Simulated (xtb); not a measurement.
# GFN2-xTB run of BH2Br− (SMILES [BH2-]Br)

What is the vertical doublet–quartet gap of BH2Br− at GFN2-xTB? 

Program for the calculation: xtb 6.7.1.

2 further runs of the same task are left out: 2 set aside as unsound or not needed.

**1. The molecule**

The species is BH2Br− (4 atoms), meant as a doublet with charge -1. SMILES: `[BH2-]Br`. The coordinates come from a GFN2-xTB relaxation.

Bond lengths: B1–Br2 2.076 Å, B1–H3 1.213 Å, B1–H4 1.213 Å. Angles: Br2–B1–H3 109.1°, Br2–B1–H4 109.1°, H3–B1–H4 115.9°.

**2. Energy and gradient at GFN2-xTB**

File input.inp:

```
$chrg -1
$spin 1
$end
```

File geom.xyz:

```xyz
4

B     -0.380570     0.148840     0.001750
Br     1.540060     0.580870     0.661540
H     -0.770230    -0.861690     0.547550
H     -0.389260     0.131980    -1.210840
```

On the command line:

```console
xtb --json --input input.inp --grad -P 1 -- geom.xyz > out.txt
```

What it wrote:

```text
* xtb version 6.7.1
[...]
          :  # basis functions                  16          :
[...]
          :  # electrons                        13          :
[...]
          :  Hamiltonian                  GFN2-xTB          :
[...]
          :  net charge                         -1          :
          :  unpaired electrons                  1          :
[...]
   *** convergence criteria satisfied after 14 iterations ***
[...]
         ::                     SUMMARY                     ::
         :::::::::::::::::::::::::::::::::::::::::::::::::::::
         :: total energy              -6.506105764869 Eh    ::
         :: gradient norm              0.000287849902 Eh/a0 ::
         :: HOMO-LUMO gap              4.219251797649 eV    ::
         ::.................................................::
         :: SCC energy                -6.524399314447 Eh    ::
         :: -> isotropic ES            0.164542784600 Eh    ::
         :: -> anisotropic ES         -0.009527078158 Eh    ::
         :: -> anisotropic XC         -0.014603289724 Eh    ::
         :: -> dispersion             -0.002543585057 Eh    ::
         :: repulsion energy           0.018293549578 Eh    ::
         :: add. restraining           0.000000000000 Eh    ::
         :: total charge              -1.000000000000 e     ::
         :::::::::::::::::::::::::::::::::::::::::::::::::::::
[...]
         7        1.0000           -0.0114809              -0.3124 (HOMO)
         8                          0.1435738               3.9068 (LUMO)
[...]
     #   Z          covCN         q      C6AA      α(0)
     1   5 B        2.670     0.181    18.817     7.296
     2  35 Br       0.830    -0.596   202.054    22.918
     3   1 H        0.920    -0.292    21.274     7.214
     4   1 H        0.920    -0.292    21.269     7.213
[...]
     #   Z sym  total        # sym  WBO       # sym  WBO       # sym  WBO
 ---------------------------------------------------------------------------
     1   5 B    2.507 --     4 H    0.914     3 H    0.914     2 Br   0.679
     2  35 Br   0.675 --     1 B    0.679
     3   1 H    0.914 --     1 B    0.914
     4   1 H    0.914 --     1 B    0.914
 ---------------------------------------------------------------------------
[...]
molecular dipole:
                 x           y           z       tot (Debye)
 q only:       -1.225      -0.200      -0.378
   full:       -1.968      -0.740      -0.844       5.760
molecular quadrupole (traceless):
[...]
          | TOTAL ENERGY               -6.506105764869 Eh   |
          | GRADIENT NORM               0.000287849902 Eh/α |
          | HOMO-LUMO GAP               4.219251797649 eV   |
           -------------------------------------------------
[...]
```

Standard error:

```text
normal termination of xtb
```

Wall time 0.038 s (1 thread of Intel Xeon Platinum 8488C (Sapphire Rapids), shared host).

**3. The quartet at the same level**

File xcontrol:

```
$chrg -1
$spin 3
$end
```

File mol.coord:

```
$coord
     -0.719173071249      0.281266836389      0.003307020718  b
      2.910291615491      1.097685214011      1.250129420485  br
     -1.455523752971     -1.628358104329      1.034719539539  h
     -0.735594791272      0.249406053928     -2.288155980742  h
$end
```

On the command line:

```console
xtb mol.coord --input xcontrol --gfn 2 --grad -P 1 | tee mol.out
```

What it wrote:

```text
* xtb version 6.7.1
[...]
          :  # basis functions                  16          :
[...]
          :  # electrons                        13          :
[...]
          :  Hamiltonian                  GFN2-xTB          :
[...]
          :  net charge                         -1          :
          :  unpaired electrons                  3          :
[...]
   *** convergence criteria satisfied after 21 iterations ***
[...]
         ::                     SUMMARY                     ::
         :::::::::::::::::::::::::::::::::::::::::::::::::::::
         :: total energy              -6.184279662376 Eh    ::
         :: gradient norm              0.124820517329 Eh/a0 ::
         :: HOMO-LUMO gap              2.822141695573 eV    ::
         ::.................................................::
         :: SCC energy                -6.202573211953 Eh    ::
         :: -> isotropic ES            0.170579614537 Eh    ::
         :: -> anisotropic ES         -0.009332069170 Eh    ::
         :: -> anisotropic XC         -0.018499731355 Eh    ::
         :: -> dispersion             -0.002121864935 Eh    ::
         :: repulsion energy           0.018293549577 Eh    ::
         :: add. restraining           0.000000000000 Eh    ::
         :: total charge              -1.000000000000 e     ::
         :::::::::::::::::::::::::::::::::::::::::::::::::::::
[...]
         8        1.0000            0.1642207               4.4687 (HOMO)
         9                          0.2679325               7.2908 (LUMO)
[...]
     #   Z          covCN         q      C6AA      α(0)
     1   5 b        2.670     0.019    21.432     7.787
     2  35 br       0.830    -0.550   200.644    22.838
     3   1 h        0.920    -0.235    13.844     5.819
     4   1 h        0.920    -0.235    13.834     5.817
[...]
     #   Z sym  total        # sym  WBO       # sym  WBO       # sym  WBO
 ---------------------------------------------------------------------------
     1   5 b    2.361 --     2 br   0.888     3 h    0.737     4 h    0.737
     2  35 br   1.121 --     1 b    0.888     4 h    0.117     3 h    0.117
     3   1 h    0.881 --     1 b    0.737     2 br   0.117
     4   1 h    0.881 --     1 b    0.737     2 br   0.117
 ---------------------------------------------------------------------------
[...]
molecular dipole:
                 x           y           z       tot (Debye)
 q only:       -1.100      -0.275      -0.394
   full:       -2.253      -0.905      -0.999       6.673
molecular quadrupole (traceless):
[...]
          | TOTAL ENERGY               -6.184279662376 Eh   |
          | GRADIENT NORM               0.124820517329 Eh/α |
          | HOMO-LUMO GAP               2.822141695573 eV   |
           -------------------------------------------------
[...]
```

Standard error:

```text
normal termination of xtb
```

It took 0.034 s on 1 thread of Intel Xeon Platinum 8488C (Sapphire Rapids), shared host.

**4. Outcome**

At GFN2-xTB:

| quantity | value |
| --- | --- |
| doublet: total energy | -6.50611 Eh |
| doublet: HOMO energy (partly filled) | -0.31 eV |
| doublet: LUMO energy | 3.91 eV |
| doublet: dispersion energy | -6.68 kJ/mol |
| doublet: largest force on an atom | 0.011 eV/Å |
| doublet: mean polarisability (D4 model) | 44.6 bohr³ |
| quartet: total energy | -6.18428 Eh |
| quartet: HOMO energy (partly filled) | 4.47 eV |
| quartet: LUMO energy | 7.29 eV |
| quartet: dispersion energy | -5.57 kJ/mol |
| quartet: largest force on an atom | 4.791 eV/Å |
| quartet: mean polarisability (D4 model) | 42.3 bohr³ |
| vertical energy of the quartet above the doublet | 8.757 eV |

**Reading.** The method runs without spin polarisation, so open shells lack the exchange term that lowers high spin: such gaps come out too high and can have the wrong sign. At this shape the quartet lies 8.76 eV (845 kJ/mol) above the doublet. For an anion a state so high probably lies above electron detachment. Mulliken charges (doublet) run from -0.60 on Br2 to +0.18 on B1. Mulliken charges (quartet) run from -0.55 on Br2 to +0.02 on B1. The HOMO (quartet) lies at positive energy, 4.47 eV: the electron is unbound at this level or held by a compact basis; values depend on the basis.
